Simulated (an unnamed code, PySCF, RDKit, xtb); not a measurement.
# C2H8LiNSi: a search for the lowest isomer, part 3 of 3

Given the formula C2H8LiNSi and nothing else, which arrangement of the atoms is the most stable in the gas at 400 K, and what are its properties?

xtb, the unnamed code and PySCF; isolated molecules. The steps go on from the part before.

## (15) Frequencies after a tight-binding relaxation (GFN2-xTB)

The input, start.xyz:

```xyz
13
c238ar
C     -0.381313    -0.754031    -1.925730
C     -0.623111     1.980126    -0.608631
Li     1.377582    -0.589064     1.573657
N      1.808413     0.177656     0.060984
Si     0.187033     0.275849    -0.440658
H      2.537586     0.536504    -0.549955
H     -0.456464    -0.384062     0.811042
H      0.017622    -0.324520    -2.861255
H     -1.480879    -0.775053    -2.013161
H     -0.015671    -1.790660    -1.852844
H     -0.406368     2.610590     0.268378
H     -0.230834     2.501324    -1.499311
H     -1.717625     1.904110    -0.724339
```

Started as:

```bash
$ xtb start.xyz --gfn 2 --ohess tight
```

The log of the run (excerpt; [...] marks lines left out):

```text
[...]
         ::                     SUMMARY                     ::
         :::::::::::::::::::::::::::::::::::::::::::::::::::::
         :: total energy             -13.274523463537 Eh    ::
         :: gradient norm              0.000136877881 Eh/a0 ::
         :: HOMO-LUMO gap              2.346547078075 eV    ::
         ::.................................................::
         :: SCC energy               -13.455106323812 Eh    ::
         :: -> isotropic ES            0.071303078732 Eh    ::
         :: -> anisotropic ES          0.013518869914 Eh    ::
         :: -> anisotropic XC          0.004239731322 Eh    ::
         :: -> dispersion             -0.007533825446 Eh    ::
         :: repulsion energy           0.180582860274 Eh    ::
         :: add. restraining           0.000000000000 Eh    ::
         :: total charge               0.000000000000 e     ::
         :::::::::::::::::::::::::::::::::::::::::::::::::::::
[...]
          | TOTAL ENERGY              -13.274523463546 Eh   |
          | TOTAL ENTHALPY            -13.168411224144 Eh   |
          | TOTAL FREE ENERGY         -13.211574074710 Eh   |
          | GRADIENT NORM               0.000136848982 Eh/α |
[...]
```

## (16) Electronic excitations (TD-B3LYP/def2-SVPD)

An in-house driver calls PySCF's response routines at TD-B3LYP/def2-SVPD; it has no typed input.

The log of the run:

```text
coarse grid: 10896 points
cycle   1  E = -432.4731108994  dE =  1.238e-01  |g| = 8.295e-01  |ddm| = 4.321e+00
cycle   2  E = -431.8748847112  dE =  5.982e-01  |g| = 1.638e+00  |ddm| = 2.502e+00
cycle   3  E = -432.6290170262  dE = -7.541e-01  |g| = 2.577e-01  |ddm| = 1.969e+00
cycle   4  E = -432.6452184719  dE = -1.620e-02  |g| = 8.193e-02  |ddm| = 3.391e-01
cycle   5  E = -432.6469091376  dE = -1.691e-03  |g| = 1.836e-02  |ddm| = 1.043e-01
cycle   6  E = -432.6470146249  dE = -1.055e-04  |g| = 2.933e-03  |ddm| = 3.413e-02
cycle   7  E = -432.6470171567  dE = -2.532e-06  |g| = 6.946e-04  |ddm| = 5.318e-03
final grid: 99160 points
cycle   8  E = -432.7008816984  dE = -9.643e-05  |g| = 5.118e-03  |ddm| = 8.680e-02
cycle   9  E = -432.7008752836  dE =  6.415e-06  |g| = 7.329e-03  |ddm| = 1.349e-02
cycle  10  E = -432.7008878568  dE = -1.257e-05  |g| = 1.358e-03  |ddm| = 7.222e-03
cycle  11  E = -432.7008882327  dE = -3.758e-07  |g| = 4.440e-04  |ddm| = 1.571e-03
cycle  12  E = -432.7008882837  dE = -5.106e-08  |g| = 5.706e-05  |ddm| = 5.360e-04
cycle  13  E = -432.7008882846  dE = -9.110e-10  |g| = 1.636e-05  |ddm| = 1.134e-04
converged SCF energy = -432.7008882846

Static polarisability (au): isotropic 74.249, principal 65.257 76.310 81.181

Singlet excitations
state   eV       nm        f      main configurations
  1   3.4553    358.8   0.01909   H->L 0.99
  2   4.7877    259.0   0.01552   H-1->L 0.96
  3   4.9294    251.5   0.04400   H->L+2 0.99
  4   5.0054    247.7   0.03532   H->L+1 0.94
  5   5.0931    243.4   0.01194   H->L+3 0.98
  6   5.9095    209.8   0.00118   H->L+4 0.93
  7   6.0769    204.0   0.00275   H-1->L+1 0.98
  8   6.2050    199.8   0.00066   H->L+5 0.94

Triplet excitations (Tamm-Dancoff, eV): 3.4461 4.5502 4.7432
```

The roots found:

```
excited state  energy (eV)  strength
            1        3.455    0.0191
            2        4.788    0.0155
            3        4.929    0.0440
            4        5.005    0.0353
            5        5.093    0.0119
            6        5.910    0.0012
            7        6.077    0.0027
            8        6.205    0.0007
```

## (17) NMR shieldings (GIAO PBE0/pcSseg-1)

An in-house driver calls PySCF's response routines at GIAO PBE0/pcSseg-1; it has no typed input.

The log of the run:

```text
coarse grid: 10896 points
cycle   1  E = -432.3506951758  dE =  1.298e-01  |g| = 7.801e-01  |ddm| = 3.004e+00
cycle   2  E = -432.0262967688  dE =  3.244e-01  |g| = 1.333e+00  |ddm| = 2.013e+00
cycle   3  E = -432.4876045224  dE = -4.613e-01  |g| = 2.030e-01  |ddm| = 1.499e+00
cycle   4  E = -432.4972719046  dE = -9.667e-03  |g| = 5.361e-02  |ddm| = 2.079e-01
cycle   5  E = -432.4979923395  dE = -7.204e-04  |g| = 1.084e-02  |ddm| = 6.085e-02
cycle   6  E = -432.4980232628  dE = -3.092e-05  |g| = 1.408e-03  |ddm| = 1.372e-02
cycle   7  E = -432.4980238236  dE = -5.608e-07  |g| = 4.155e-04  |ddm| = 2.298e-03
final grid: 99160 points
cycle   8  E = -432.5154593684  dE = -7.692e-05  |g| = 7.989e-03  |ddm| = 2.306e-02
cycle   9  E = -432.5154455523  dE =  1.382e-05  |g| = 1.124e-02  |ddm| = 1.486e-02
cycle  10  E = -432.5154737774  dE = -2.823e-05  |g| = 1.613e-03  |ddm| = 9.457e-03
cycle  11  E = -432.5154743516  dE = -5.742e-07  |g| = 3.535e-04  |ddm| = 1.602e-03
cycle  12  E = -432.5154743824  dE = -3.078e-08  |g| = 3.795e-05  |ddm| = 3.657e-04
cycle  13  E = -432.5154743827  dE = -3.658e-10  |g| = 1.347e-05  |ddm| = 5.861e-05
converged SCF energy = -432.5154743827

GIAO shielding tensors (ppm)
atom      isotropic    diamagn.    paramagn.     s11        s22        s33       span
  0 C      177.428     254.775     -77.347    165.247    177.015    190.023     24.776
  1 C      177.433     254.717     -77.284    165.270    177.006    190.025     24.755
  2 Li      88.377     101.764     -13.387     79.926     82.573    102.634     22.708
  3 N      208.490     317.077    -108.587    153.485    227.647    244.338     90.853
  4 Si     369.893     878.671    -508.777    307.383    368.221    434.076    126.692
  5 H       31.360      31.429      -0.068     25.550     27.888     40.643     15.093
  6 H       26.936      31.828      -4.892     24.669     24.964     31.176      6.507
  7 H       31.020      30.021       0.999     27.855     29.107     36.098      8.243
  8 H       31.130      30.907       0.223     27.117     29.062     37.212     10.095
  9 H       31.247      30.678       0.569     27.427     28.593     37.721     10.294
 10 H       31.247      30.540       0.707     27.427     28.592     37.721     10.294
 11 H       31.020      29.956       1.064     27.857     29.105     36.099      8.242
 12 H       31.130      30.853       0.278     27.115     29.064     37.212     10.097
```

Isotropic shieldings (absolute, not shifts):

```
atoms  shielding (ppm)
   C1            177.4
   C2            177.4
  Li3             88.4
   N4            208.5
  Si5            369.9
   H6            31.36
   H7            26.94
   H8            31.02
   H9            31.13
  H10            31.25
  H11            31.25
  H12            31.02
  H13            31.13
```

## (18) The cation at the same geometry (PBE0/def2-TZVPD)

The input, input.yaml:

```yaml
crystal:
  periodic: [false, false, false]
  atoms:
    - {symbol: C, position_ang: [-0.381313, -0.754031, -1.925730]}
    - {symbol: C, position_ang: [-0.623111, 1.980126, -0.608631]}
    - {symbol: Li, position_ang: [1.377582, -0.589064, 1.573657]}
    - {symbol: "N", position_ang: [1.808413, 0.177656, 0.060984]}
    - {symbol: Si, position_ang: [0.187033, 0.275849, -0.440658]}
    - {symbol: H, position_ang: [2.537586, 0.536504, -0.549955]}
    - {symbol: H, position_ang: [-0.456464, -0.384062, 0.811042]}
    - {symbol: H, position_ang: [0.017622, -0.324520, -2.861255]}
    - {symbol: H, position_ang: [-1.480879, -0.775053, -2.013161]}
    - {symbol: H, position_ang: [-0.015671, -1.790660, -1.852844]}
    - {symbol: H, position_ang: [-0.406368, 2.610590, 0.268378]}
    - {symbol: H, position_ang: [-0.230834, 2.501324, -1.499311]}
    - {symbol: H, position_ang: [-1.717625, 1.904110, -0.724339]}
basis:
  gaussian: {orbitals: def2-TZVPD}
total_charge: 1
magnetization: {spin_polarized: true, initial_magnetization: 1}
hamiltonian: {xc: {name: PBE0}}
```

Started as:

```bash
$ dft run input.yaml --threads 2 --pin off --max-ram 4350MiB --events-out events.jsonl --progress --plain --runs-dir runs
```

The log of the run (excerpt; [...] marks lines left out):

```text
Warning: RAYON_NUM_THREADS=2 ignored (pool sized by the plan → 2); use --threads N
[... 2 set-up lines as earlier in the session ...]
[...]
1396 factors; their error is unknown
[...]
mean field -11764.48186864 eV, -432.3367344202 hartree, gradient 2.1e-5 eV, S^2 0.756967; 2 other end points of the search recorded, 0 dependent functions left out
reference -11764.48191217 eV, -432.3367360199 hartree; 22, 21 occupied and 221, 222 virtual orbitals, 1396 factors
Total energy: -11764.48191217 eV, -432.3367360199 hartree
```

Wall time 16 s (2 threads of Arm Neoverse V1, shared host); peak memory 0.81 GiB.

Difference from the parent: 7.52 eV.

## (19) The anion at the same geometry (PBE0/def2-TZVPD)

Edit input.yaml of step 18 so:

```diff
@@ -17,5 +17,11 @@
 basis:
-  gaussian: {orbitals: def2-TZVPD}
-total_charge: 1
-magnetization: {spin_polarized: true, initial_magnetization: 1}
-hamiltonian: {xc: {name: PBE0}}
+  gaussian:
+    orbitals: def2-TZVPD
+total_charge: -1
+magnetization:
+  spin_polarized: true
+  initial_magnetization: 1
+hamiltonian:
+  xc: pbe0
+scf:
+  lower_state_search: "off"
```

Started as:

```bash
$ dft run input.yaml --threads 2 --pin off --max-ram 4350MiB --events-out events.jsonl --progress --plain --runs-dir runs
```

The log of the run (excerpt; [...] marks lines left out):

```text
Warning: RAYON_NUM_THREADS=2 ignored (pool sized by the plan → 2); use --threads N
[... 2 set-up lines as earlier in the session ...]
[...]
1396 factors; their error is unknown
[...]
mean field -11772.10198452 eV, -432.6167685137 hartree, gradient 8.7e-6 eV, S^2 0.750138; 0 other end points of the search recorded, 0 dependent functions left out
reference -11772.10205994 eV, -432.6167712854 hartree; 23, 22 occupied and 220, 221 virtual orbitals, 1396 factors
Total energy: -11772.10205994 eV, -432.6167712854 hartree
Checks for a lower state left out: stability, starts, cluster_reference, orbital_swaps, neighbouring_geometries, increment
```

It took 11 s on 2 threads of Arm Neoverse V1, shared host; peak memory 0.75 GiB.

Parent less the species with the added electron: 0.10 eV.

## (20) The triplet at the same geometry (PBE0/def2-TZVPD)

Edit input.yaml of step 19 so:

```diff
@@ -19,9 +19,6 @@
     orbitals: def2-TZVPD
-total_charge: -1
 magnetization:
   spin_polarized: true
-  initial_magnetization: 1
+  initial_magnetization: 2
 hamiltonian:
   xc: pbe0
-scf:
-  lower_state_search: "off"
```

Started as:

```bash
$ dft run input.yaml --threads 2 --pin off --max-ram 4350MiB --events-out events.jsonl --progress --plain --runs-dir runs
```

The log of the run (excerpt; [...] marks lines left out):

```text
Warning: RAYON_NUM_THREADS=2 ignored (pool sized by the plan → 2); use --threads N
[... 2 set-up lines as earlier in the session ...]
[...]
1396 factors; their error is unknown
[...]
mean field -11768.28463900 eV, -432.4764836535 hartree, gradient 5.9e-5 eV, S^2 2.004839; 5 other end points of the search recorded, 0 dependent functions left out
reference -11768.28468994 eV, -432.4764855253 hartree; 23, 21 occupied and 220, 222 virtual orbitals, 1396 factors
Total energy: -11768.28468994 eV, -432.4764855253 hartree
```

Run time: 21 s. Hardware: 2 threads of Arm Neoverse V1, shared host; peak memory 0.83 GiB.

It lies 3.72 eV above the singlet.

## (21) What came out

The summary covers parts 1 to 3.

| quantity | value |
| --- | --- |
| lowest structure found | [CH3][Si]1([CH3])[H][Li][NH]1 ‡, singlet, Cs |
| next finalist | [CH3][SiH]1[CH3][Li][NH]1 ‡, singlet, 0.5 kcal/mol higher in G |
| share at equilibrium, among the finalists | 64.9 % |
| funnel | 75 starts, 69 minima at GFN2-xTB, 16 screening runs, 5 rescued, 4 relaxed, 3 ranked |
| harmonic wavenumbers, lowest and highest (B3LYP-D3(BJ)/def2-SVP) | 138 and 3596 cm⁻¹ |
| rotational constants, same geometry | 0.1731, 0.123, 0.08683 cm⁻¹ |
| dipole moment (PBE0/def2-TZVPD) | 3.62 D |
| HOMO energy (PBE0/def2-TZVPD) | -5.64 eV |
| LUMO energy (PBE0/def2-TZVPD) | -0.82 eV |
| HOMO–LUMO gap (PBE0/def2-TZVPD) | 4.82 eV |
| lowest excitation (TD-B3LYP/def2-SVPD) | 3.46 eV (f = 0.019) |
| strongest of the states computed, same level | 4.93 eV (f = 0.044) |
| lowest triplet excitation, same level, Tamm-Dancoff | 3.45 eV |
| vertical ionisation energy | 7.52 eV |
| vertical electron affinity | 0.10 eV |
| vertical triplet less singlet | +3.72 eV |

**Reading.** `[CH3][Si]1([CH3])[H][Li][NH]1` ‡ comes out lowest. The next finalist is drawn with the same bonds, or is the same ion pair with the metal elsewhere. At 0.5 kcal/mol the two aren't resolved. B3LYP-D3(BJ)/def2-SVP, HF/def2-SVP and MP2/def2-SVP already put its bonding pattern lowest among the structures in one piece. The search is not exhaustive (a finite list of starts, one conformer a finalist), so a lower isomer can't be ruled out. Patterns outside the rules of the enumeration were met only by chance. Bonds to the alkali or alkaline-earth atom are largely ionic, and its place along soft bends is ill-defined.

‡ marks the bonded skeleton alone, with all bonds drawn single: no Lewis structure was assigned that passes a check against the bond lengths.
